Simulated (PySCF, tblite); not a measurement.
# AlH5O3Si: changes of charge, part 2 of 2

tblite 0.8.0 and PySCF 2.14.0. Atoms count from 0. The steps go on from the part before.

### 13 Single point (AlH5O3Si+ (doublet), [OH][Al]([OH+])[O][SiH3]): B3LYP-D3(BJ)/ma-def2-SVP in acetonitrile

Geometry: BP86-D3(BJ)/def2-SVP.

The job: settings as JSON, then the geometry in Å.

```
{"job": {"kind": "sp", "xc": "B3LYP", "basis": "ma-def2-SVP", "d3": "d3bj", "grid": 2, "solvent": "acetonitrile"}, "charge": 1, "multiplicity": 2}
Al     0.366406    -0.582748     1.035207
O     -0.725987    -1.637456     1.729464
O      1.882195    -0.212064     1.624249
O     -0.127091     0.205600    -0.409025
Si    -0.647768     1.046609    -1.761399
H     -1.212059    -2.356407     2.155757
H      2.690079    -0.071759     2.136277
H     -1.421340     0.054770    -2.611226
H     -1.404035     2.272367    -1.387857
H      0.613206     1.323215    -2.570284
```

Standard output:

```text
final grid: 84304 points
cycle   1  E = -760.2466938918  dE = -4.580e-05  |g| = 3.599e-02  |ddm| = 1.109e-01
cycle   2  E = -760.2412397106  dE =  5.454e-03  |g| = 1.175e-01  |ddm| = 1.229e-01
cycle   3  E = -760.2472284667  dE = -5.989e-03  |g| = 7.853e-03  |ddm| = 1.018e-01
cycle   4  E = -760.2472498851  dE = -2.142e-05  |g| = 4.884e-03  |ddm| = 7.625e-03
cycle   5  E = -760.2472570609  dE = -7.176e-06  |g| = 3.464e-03  |ddm| = 4.384e-03
cycle   6  E = -760.2472618918  dE = -4.831e-06  |g| = 2.295e-03  |ddm| = 4.467e-03
cycle   7  E = -760.2472640592  dE = -2.167e-06  |g| = 1.072e-03  |ddm| = 2.131e-03
cycle   8  E = -760.2472647165  dE = -6.572e-07  |g| = 2.298e-04  |ddm| = 1.652e-03
cycle   9  E = -760.2472647633  dE = -4.679e-08  |g| = 1.238e-04  |ddm| = 5.650e-04
cycle  10  E = -760.2472647777  dE = -1.450e-08  |g| = 4.709e-05  |ddm| = 3.055e-04
cycle  11  E = -760.2472647795  dE = -1.746e-09  |g| = 5.379e-06  |ddm| = 1.192e-04
converged SCF energy = -760.2472647795
```

Wall time 8.1 s (1 thread of Arm Neoverse V1, shared host); peak memory 0.59 GiB.

### 14 Changes of charge: B3LYP-D3(BJ)/ma-def2-SVP

This step combines the energies above: geometries from BP86-D3(BJ)/def2-SVP, zero-point and thermal terms from GFN2-xTB.

The job: settings as JSON, then the geometry in Å.

```
{"job": {"kind": "rx", "dirs": [1], "deep": 3, "geom": {"xc": "BP86", "basis": "def2-SVP", "d3": "d3bj", "grid": 1}, "level": {"xc": "B3LYP", "basis": "ma-def2-SVP", "d3": "d3bj", "solvents": ["acetonitrile"]}}, "charge": 0, "multiplicity": 1}
Al     0.474982    -0.532260     1.012592
O     -0.039469    -1.869346     1.948553
O      1.854948     0.357035     1.486797
O     -0.360515    -0.054614    -0.393833
Si    -0.760606     0.879479    -1.707495
H     -0.820279    -2.391367     1.702995
H      2.354132     0.108244     2.281523
H     -1.913396     0.245069    -2.438874
H     -1.174983     2.262613    -1.276953
H      0.398664     1.001942    -2.661591
```

Output (the driver's rows laid out field by field):

```text
ionisation and electron attachment, B3LYP-D3(BJ)/ma-def2-SVP // BP86-D3(BJ)/def2-SVP

row 1
  change                  oxidation
  charge                  1
  multiplicity            2
  vertical_ev             10.7327
  vertical_s2             0.757
  formula                 AlH5O3Si
  smiles                  [OH][Al]([OH+])[O][SiH3]
  kept                    yes
  pieces                  1
  point_group             C1
  adiabatic_electronic_ev 10.2449
  adiabatic_ev            10.13
  free_energy_ev          10.1135
  s2                      0.758
  bonds_moved             0 1 1.711 1.67; 0 2 1.709 1.668; 4 8 1.507 1.488; 4 9 1.506 1.523
  spin_on                 3 O 0.383; 1 O 0.199; 2 O 0.188; 9 H 0.162
  charge_moved            3 O 0.203; 9 H 0.135; 7 H 0.122; 1 O 0.11
  vertical_back_ev        9.9464
  relaxation_parent_ev    0.2985
  relaxation_ion_ev       0.4877
  reorganisation_ev       0.7862
  solution                solvent acetonitrile, absolute_potential_v 8.1902, solvation_parent_kj -39.51, solvation_ion_kj -225.08
```

Wall time 4.9 min (1 thread of Arm Neoverse V1, shared host); peak memory 0.59 GiB.

Energy taken up on oxidation, or given off on reduction (eV; adiabatic with zero-point energy):

```tsv
change	product	vertical	adiabatic	free energy	reorganisation	⟨S²⟩
oxidation (multiplicity 2)	[OH][Al]([OH+])[O][SiH3]	10.73	10.13	10.11	0.79	0.76
```

On oxidation to multiplicity 2 charge changes most on O3 (+0.20 e), H9 (+0.14 e), H7 (+0.12 e); the spin sits on O3 (0.38), O1 (0.20), O2 (0.19); the bond Al0–O1 goes from 1.711 to 1.670 Å; the absolute potential is 8.19 V in acetonitrile.

### 15 Single point (AlH5O3Si): BP86-D3(BJ)/ma-def2-SVP

Geometry: BP86-D3(BJ)/def2-SVP.

Settings changed since step 14:

```diff
@@ -1,2 +1,2 @@
-{"job": {"kind": "rx", "dirs": [1], "deep": 3, "geom": {"xc": "BP86", "basis": "def2-SVP", "d3": "d3bj", "grid": 1}, "level": {"xc": "B3LYP", "basis": "ma-def2-SVP", "d3": "d3bj", "solvents": ["acetonitrile"]}}, "charge": 0, "multiplicity": 1}
+{"job": {"kind": "sp", "xc": "BP86", "basis": "ma-def2-SVP", "d3": "d3bj", "grid": 2}, "charge": 0, "multiplicity": 1}
 Al     0.474982    -0.532260     1.012592
```

Standard output:

```text
coarse grid: 9608 points
cycle   1  E = -759.9849208641  dE =  4.607e-01  |g| = 1.414e+00  |ddm| = 3.461e+00
cycle   2  E = -758.0719007524  dE =  1.913e+00  |g| = 3.277e+00  |ddm| = 4.890e+00
cycle   3  E = -760.3663511604  dE = -2.294e+00  |g| = 1.489e-01  |ddm| = 4.061e+00
cycle   4  E = -760.3681306172  dE = -1.779e-03  |g| = 1.489e-01  |ddm| = 2.896e-01
cycle   5  E = -760.3724408671  dE = -4.310e-03  |g| = 3.367e-02  |ddm| = 1.315e-01
cycle   6  E = -760.3726760118  dE = -2.351e-04  |g| = 4.847e-03  |ddm| = 3.399e-02
cycle   7  E = -760.3726796766  dE = -3.665e-06  |g| = 2.491e-03  |ddm| = 6.842e-03
final grid: 84304 points
cycle   8  E = -760.5338984719  dE = -1.212e-05  |g| = 1.177e-02  |ddm| = 3.294e-02
cycle   9  E = -760.5337950552  dE =  1.034e-04  |g| = 2.610e-02  |ddm| = 2.873e-02
cycle  10  E = -760.5339246515  dE = -1.296e-04  |g| = 1.105e-03  |ddm| = 2.051e-02
cycle  11  E = -760.5339248406  dE = -1.892e-07  |g| = 7.026e-04  |ddm| = 1.587e-03
cycle  12  E = -760.5339249322  dE = -9.155e-08  |g| = 1.019e-04  |ddm| = 6.384e-04
cycle  13  E = -760.5339249351  dE = -2.967e-09  |g| = 1.653e-05  |ddm| = 1.799e-04
converged SCF energy = -760.5339249351
```

It took 7.2 s on 1 thread of Arm Neoverse V1, shared host; peak memory 0.45 GiB.

### 16 Single point (AlH₅O₃Si+ (doublet)): BP86-D3(BJ)/ma-def2-SVP

Geometry: BP86-D3(BJ)/def2-SVP, that of another charge or spin state.

Settings changed since step 15:

```diff
@@ -1,2 +1,2 @@
-{"job": {"kind": "sp", "xc": "BP86", "basis": "ma-def2-SVP", "d3": "d3bj", "grid": 2}, "charge": 0, "multiplicity": 1}
+{"job": {"kind": "sp", "xc": "BP86", "basis": "ma-def2-SVP", "d3": "d3bj", "grid": 2}, "charge": 1, "multiplicity": 2}
 Al     0.474982    -0.532260     1.012592
```

Standard output:

```text
final grid: 84304 points
cycle   1  E = -760.0456795481  dE =  8.054e-02  |g| = 3.474e-01  |ddm| = 8.009e-01
cycle   2  E = -759.4428090774  dE =  6.029e-01  |g| = 1.153e+00  |ddm| = 1.941e+00
cycle   3  E = -759.9783450280  dE = -5.355e-01  |g| = 4.497e-01  |ddm| = 1.537e+00
cycle   4  E = -759.9468899331  dE =  3.146e-02  |g| = 5.107e-01  |ddm| = 7.430e-01
cycle   5  E = -760.1004468219  dE = -1.536e-01  |g| = 2.715e-01  |ddm| = 8.152e-01
cycle   6  E = -760.1285584603  dE = -2.811e-02  |g| = 1.788e-01  |ddm| = 1.600e-01
cycle   7  E = -760.0788306340  dE =  4.973e-02  |g| = 2.675e-01  |ddm| = 8.262e-01
cycle   8  E = -760.1003412381  dE = -2.151e-02  |g| = 2.422e-01  |ddm| = 8.297e-01
cycle   9  E = -760.1067227501  dE = -6.382e-03  |g| = 2.157e-01  |ddm| = 4.575e-01
cycle  10  E = -760.1127294831  dE = -6.007e-03  |g| = 1.997e-01  |ddm| = 5.787e-01
cycle  11  E = -760.0801141838  dE =  3.262e-02  |g| = 2.670e-01  |ddm| = 8.264e-01
...
cycle 153  E = -760.1573337641  dE = -2.730e-07  |g| = 1.411e-03  |ddm| = 7.369e-04
cycle 154  E = -760.1573338474  dE = -8.329e-08  |g| = 1.498e-03  |ddm| = 7.691e-04
cycle 155  E = -760.1573334226  dE =  4.249e-07  |g| = 1.781e-03  |ddm| = 8.666e-04
cycle 156  E = -760.1573335874  dE = -1.648e-07  |g| = 1.824e-03  |ddm| = 8.392e-04
cycle 157  E = -760.1573317482  dE =  1.839e-06  |g| = 2.436e-03  |ddm| = 1.240e-03
cycle 158  E = -760.1573309631  dE =  7.851e-07  |g| = 2.687e-03  |ddm| = 1.021e-03
cycle 159  E = -760.1573319142  dE = -9.511e-07  |g| = 2.559e-03  |ddm| = 1.047e-03
cycle 160  E = -760.1573317486  dE =  1.656e-07  |g| = 2.706e-03  |ddm| = 1.001e-03
not converged; second-order solver
second-order solver failed: KeyError
SCF not converged, last energy = -760.1573317486
```

It took 4 min on 1 thread of Arm Neoverse V1, shared host; peak memory 0.86 GiB.

**What went wrong.** After 160 cycles the gradient is still 2.7e-03. Cure: try a level shift, damping or smearing: with standard settings such a stall mostly means levels near the gap that swap their filling. Numbers printed on the way are no properties of the molecule.

### 17 Single point (AlH₅O₃Si): BP86-D3(BJ)/ma-def2-SVP

Geometry: BP86-D3(BJ)/def2-SVP, that of another charge or spin state.

The job: settings as JSON, then the geometry in Å.

```
{"job": {"kind": "sp", "xc": "BP86", "basis": "ma-def2-SVP", "d3": "d3bj", "grid": 2}, "charge": 0, "multiplicity": 1}
Al     0.366406    -0.582748     1.035207
O     -0.725987    -1.637456     1.729464
O      1.882195    -0.212064     1.624249
O     -0.127091     0.205600    -0.409025
Si    -0.647768     1.046609    -1.761399
H     -1.212059    -2.356407     2.155757
H      2.690079    -0.071759     2.136277
H     -1.421340     0.054770    -2.611226
H     -1.404035     2.272367    -1.387857
H      0.613206     1.323215    -2.570284
```

Standard output:

```text
coarse grid: 9608 points
cycle   1  E = -759.9605818302  dE =  4.962e-01  |g| = 1.441e+00  |ddm| = 3.487e+00
cycle   2  E = -757.8858543961  dE =  2.075e+00  |g| = 3.403e+00  |ddm| = 3.698e+00
cycle   3  E = -760.3468302584  dE = -2.461e+00  |g| = 2.313e-01  |ddm| = 2.958e+00
cycle   4  E = -760.3427303171  dE =  4.100e-03  |g| = 2.976e-01  |ddm| = 4.373e-01
cycle   5  E = -760.3597244372  dE = -1.699e-02  |g| = 2.780e-02  |ddm| = 1.903e-01
cycle   6  E = -760.3599199131  dE = -1.955e-04  |g| = 6.590e-03  |ddm| = 4.824e-02
cycle   7  E = -760.3599286544  dE = -8.741e-06  |g| = 1.842e-03  |ddm| = 9.074e-03
final grid: 84304 points
cycle   8  E = -760.5214750225  dE = -9.807e-06  |g| = 1.227e-02  |ddm| = 3.686e-02
cycle   9  E = -760.5213718453  dE =  1.032e-04  |g| = 2.643e-02  |ddm| = 2.381e-02
cycle  10  E = -760.5215024734  dE = -1.306e-04  |g| = 1.237e-03  |ddm| = 1.693e-02
cycle  11  E = -760.5215026637  dE = -1.903e-07  |g| = 8.194e-04  |ddm| = 1.351e-03
cycle  12  E = -760.5215027897  dE = -1.260e-07  |g| = 2.932e-05  |ddm| = 4.894e-04
cycle  13  E = -760.5215027900  dE = -2.365e-10  |g| = 1.817e-05  |ddm| = 7.655e-05
converged SCF energy = -760.5215027900
```

Run time: 7.1 s. Hardware: 1 thread of Arm Neoverse V1, shared host; peak memory 0.45 GiB.

### 18 Single point (AlH₅O₃Si+ (doublet), [OH][Al]([OH+])[O][SiH3]): BP86-D3(BJ)/ma-def2-SVP

Geometry: BP86-D3(BJ)/def2-SVP.

Settings changed since step 17:

```diff
@@ -1,2 +1,2 @@
-{"job": {"kind": "sp", "xc": "BP86", "basis": "ma-def2-SVP", "d3": "d3bj", "grid": 2}, "charge": 0, "multiplicity": 1}
+{"job": {"kind": "sp", "xc": "BP86", "basis": "ma-def2-SVP", "d3": "d3bj", "grid": 2}, "charge": 1, "multiplicity": 2}
 Al     0.366406    -0.582748     1.035207
```

Standard output:

```text
final grid: 84304 points
cycle   1  E = -760.0187298672  dE =  1.261e-01  |g| = 4.490e-01  |ddm| = 8.451e-01
cycle   2  E = -759.1014028889  dE =  9.173e-01  |g| = 1.538e+00  |ddm| = 1.510e+00
cycle   3  E = -760.0171860055  dE = -9.158e-01  |g| = 4.579e-01  |ddm| = 9.465e-01
cycle   4  E = -760.0887238523  dE = -7.154e-02  |g| = 3.767e-01  |ddm| = 4.344e-01
cycle   5  E = -760.1610631960  dE = -7.234e-02  |g| = 1.145e-01  |ddm| = 5.708e-01
cycle   6  E = -760.1727070260  dE = -1.164e-02  |g| = 3.504e-02  |ddm| = 2.051e-01
cycle   7  E = -760.1704767397  dE =  2.230e-03  |g| = 7.240e-02  |ddm| = 9.853e-02
cycle   8  E = -760.1733067543  dE = -2.830e-03  |g| = 1.061e-02  |ddm| = 7.907e-02
cycle   9  E = -760.1732605707  dE =  4.618e-05  |g| = 1.135e-02  |ddm| = 1.073e-02
cycle  10  E = -760.1733810672  dE = -1.205e-04  |g| = 1.787e-03  |ddm| = 1.663e-02
cycle  11  E = -760.1733823278  dE = -1.261e-06  |g| = 8.902e-04  |ddm| = 1.607e-03
cycle  12  E = -760.1733830241  dE = -6.963e-07  |g| = 2.731e-04  |ddm| = 1.339e-03
cycle  13  E = -760.1733831300  dE = -1.060e-07  |g| = 2.312e-05  |ddm| = 5.639e-04
cycle  14  E = -760.1733831289  dE =  1.144e-09  |g| = 4.015e-05  |ddm| = 6.788e-05
converged SCF energy = -760.1733831289
```

It took 99 s on 1 thread of Arm Neoverse V1, shared host; peak memory 0.47 GiB.

### 19 Single point (AlH₅O₃Si): BP86-D3(BJ)/ma-def2-SVP in acetonitrile

Geometry: BP86-D3(BJ)/def2-SVP.

The job: settings as JSON, then the geometry in Å.

```
{"job": {"kind": "sp", "xc": "BP86", "basis": "ma-def2-SVP", "d3": "d3bj", "grid": 2, "solvent": "acetonitrile"}, "charge": 0, "multiplicity": 1}
Al     0.474982    -0.532260     1.012592
O     -0.039469    -1.869346     1.948553
O      1.854948     0.357035     1.486797
O     -0.360515    -0.054614    -0.393833
Si    -0.760606     0.879479    -1.707495
H     -0.820279    -2.391367     1.702995
H      2.354132     0.108244     2.281523
H     -1.913396     0.245069    -2.438874
H     -1.174983     2.262613    -1.276953
H      0.398664     1.001942    -2.661591
```

Standard output:

```text
final grid: 84304 points
cycle   1  E = -760.5477198713  dE = -8.620e-04  |g| = 3.816e-02  |ddm| = 4.752e-01
cycle   2  E = -760.5468186866  dE =  9.012e-04  |g| = 7.940e-02  |ddm| = 9.195e-02
cycle   3  E = -760.5480070560  dE = -1.188e-03  |g| = 5.170e-03  |ddm| = 5.701e-02
cycle   4  E = -760.5480110852  dE = -4.029e-06  |g| = 2.907e-03  |ddm| = 9.480e-03
cycle   5  E = -760.5480126216  dE = -1.536e-06  |g| = 6.785e-04  |ddm| = 2.326e-03
cycle   6  E = -760.5480127168  dE = -9.518e-08  |g| = 1.286e-04  |ddm| = 8.860e-04
cycle   7  E = -760.5480127210  dE = -4.194e-09  |g| = 4.694e-05  |ddm| = 2.390e-04
converged SCF energy = -760.5480127210
```

It took 3.5 s on 1 thread of Arm Neoverse V1, shared host; peak memory 0.56 GiB.

### 20 Single point (AlH₅O₃Si+ (doublet), [OH][Al]([OH+])[O][SiH3]): BP86-D3(BJ)/ma-def2-SVP in acetonitrile

Geometry: BP86-D3(BJ)/def2-SVP.

The job: settings as JSON, then the geometry in Å.

```
{"job": {"kind": "sp", "xc": "BP86", "basis": "ma-def2-SVP", "d3": "d3bj", "grid": 2, "solvent": "acetonitrile"}, "charge": 1, "multiplicity": 2}
Al     0.366406    -0.582748     1.035207
O     -0.725987    -1.637456     1.729464
O      1.882195    -0.212064     1.624249
O     -0.127091     0.205600    -0.409025
Si    -0.647768     1.046609    -1.761399
H     -1.212059    -2.356407     2.155757
H      2.690079    -0.071759     2.136277
H     -1.421340     0.054770    -2.611226
H     -1.404035     2.272367    -1.387857
H      0.613206     1.323215    -2.570284
```

Standard output:

```text
final grid: 84304 points
cycle   1  E = -760.2577632291  dE = -9.993e-05  |g| = 2.562e-02  |ddm| = 1.164e-01
cycle   2  E = -760.2542427269  dE =  3.521e-03  |g| = 8.786e-02  |ddm| = 1.120e-01
cycle   3  E = -760.2580994092  dE = -3.857e-03  |g| = 1.114e-02  |ddm| = 7.439e-02
cycle   4  E = -760.2580368982  dE =  6.251e-05  |g| = 1.673e-02  |ddm| = 3.376e-02
cycle   5  E = -760.2581632869  dE = -1.264e-04  |g| = 6.377e-03  |ddm| = 2.258e-02
cycle   6  E = -760.2581769020  dE = -1.362e-05  |g| = 3.477e-03  |ddm| = 1.293e-02
cycle   7  E = -760.2581856726  dE = -8.771e-06  |g| = 2.834e-04  |ddm| = 5.487e-03
cycle   8  E = -760.2581857110  dE = -3.840e-08  |g| = 1.129e-04  |ddm| = 3.729e-04
cycle   9  E = -760.2581857192  dE = -8.267e-09  |g| = 4.386e-05  |ddm| = 1.361e-04
converged SCF energy = -760.2581857192
```

Run time: 6.3 s. Hardware: 1 thread of Arm Neoverse V1, shared host; peak memory 0.56 GiB.

### 21 Changes of charge: BP86-D3(BJ)/ma-def2-SVP

This step combines the energies above: geometries from BP86-D3(BJ)/def2-SVP, zero-point and thermal terms from GFN2-xTB.

The job: settings as JSON, then the geometry in Å.

```
{"job": {"kind": "rx", "dirs": [1], "deep": 3, "geom": {"xc": "BP86", "basis": "def2-SVP", "d3": "d3bj", "grid": 1}, "level": {"xc": "BP86", "basis": "ma-def2-SVP", "d3": "d3bj", "solvents": ["acetonitrile"]}}, "charge": 0, "multiplicity": 1}
Al     0.474982    -0.532260     1.012592
O     -0.039469    -1.869346     1.948553
O      1.854948     0.357035     1.486797
O     -0.360515    -0.054614    -0.393833
Si    -0.760606     0.879479    -1.707495
H     -0.820279    -2.391367     1.702995
H      2.354132     0.108244     2.281523
H     -1.913396     0.245069    -2.438874
H     -1.174983     2.262613    -1.276953
H      0.398664     1.001942    -2.661591
```

Output (the driver's rows laid out field by field):

```text
ionisation and electron attachment, BP86-D3(BJ)/ma-def2-SVP // BP86-D3(BJ)/def2-SVP

row 1
  change                  oxidation
  charge                  1
  multiplicity            2
  vertical_s2             0.753
  formula                 AlH5O3Si
  smiles                  [OH][Al]([OH+])[O][SiH3]
  kept                    yes
  pieces                  1
  point_group             C1
  adiabatic_electronic_ev 9.8108
  adiabatic_ev            9.6959
  free_energy_ev          9.6794
  s2                      0.753
  bonds_moved             0 1 1.711 1.67; 0 2 1.709 1.668; 4 8 1.507 1.488; 4 9 1.506 1.523
  spin_on                 3 O 0.312; 1 O 0.222; 2 O 0.214; 9 H 0.145
  charge_moved            3 O 0.161; 9 H 0.124; 1 O 0.122; 2 O 0.116
  vertical_back_ev        9.4728
  relaxation_parent_ev    0.338
  solution                solvent acetonitrile, absolute_potential_v 7.7552, solvation_parent_kj -36.99, solvation_ion_kj -222.65
```

It took 6.1 min on 1 thread of Arm Neoverse V1, shared host; peak memory 0.56 GiB.

Warnings kept with the result: an SCF of a piece did not converge or was refused.

### 22 Summary of results

This closing draws on all 2 parts.

| quantity | value |
| --- | --- |
| strongest single infrared mode (GFN2-xTB) | 1061 cm⁻¹, 527 km/mol |
| zero-point energy (GFN2-xTB) | 33.6 kcal/mol |
| point group | C1 |
| rotational constants (main isotopes) | 6.03, 1.53, 1.24 GHz |
| ionisation energy (B3LYP-D3(BJ)/ma-def2-SVP) | vertical 10.73 eV, adiabatic 10.13 eV |
| runs | 1 failed, 0 ended on unsound input |

What this shows: The lowest mode is slightly imaginary (12i cm⁻¹), a soft motion within the noise of the Hessian, so the minimum is not strictly shown. The strongest single mode, at 1061 cm⁻¹, moves mainly O3. Unscaled tight-binding wavenumbers are off by several per cent, some by more. Its intensities can rank the bands wrongly. Relaxing lowered the energy by 0.279 eV in 8 steps; the close pair that moved most is Al0–O2, from 1.652 to 1.709 Å (BP86/def2-SVP). No frequency check was run at this level, so the end point may be a saddle. At B3LYP-D3(BJ)/ma-def2-SVP, relaxation with the zero-point term after oxidation moves the energy taken up from 10.73 eV (vertical) to 10.13 eV (adiabatic, with zero-point energy).
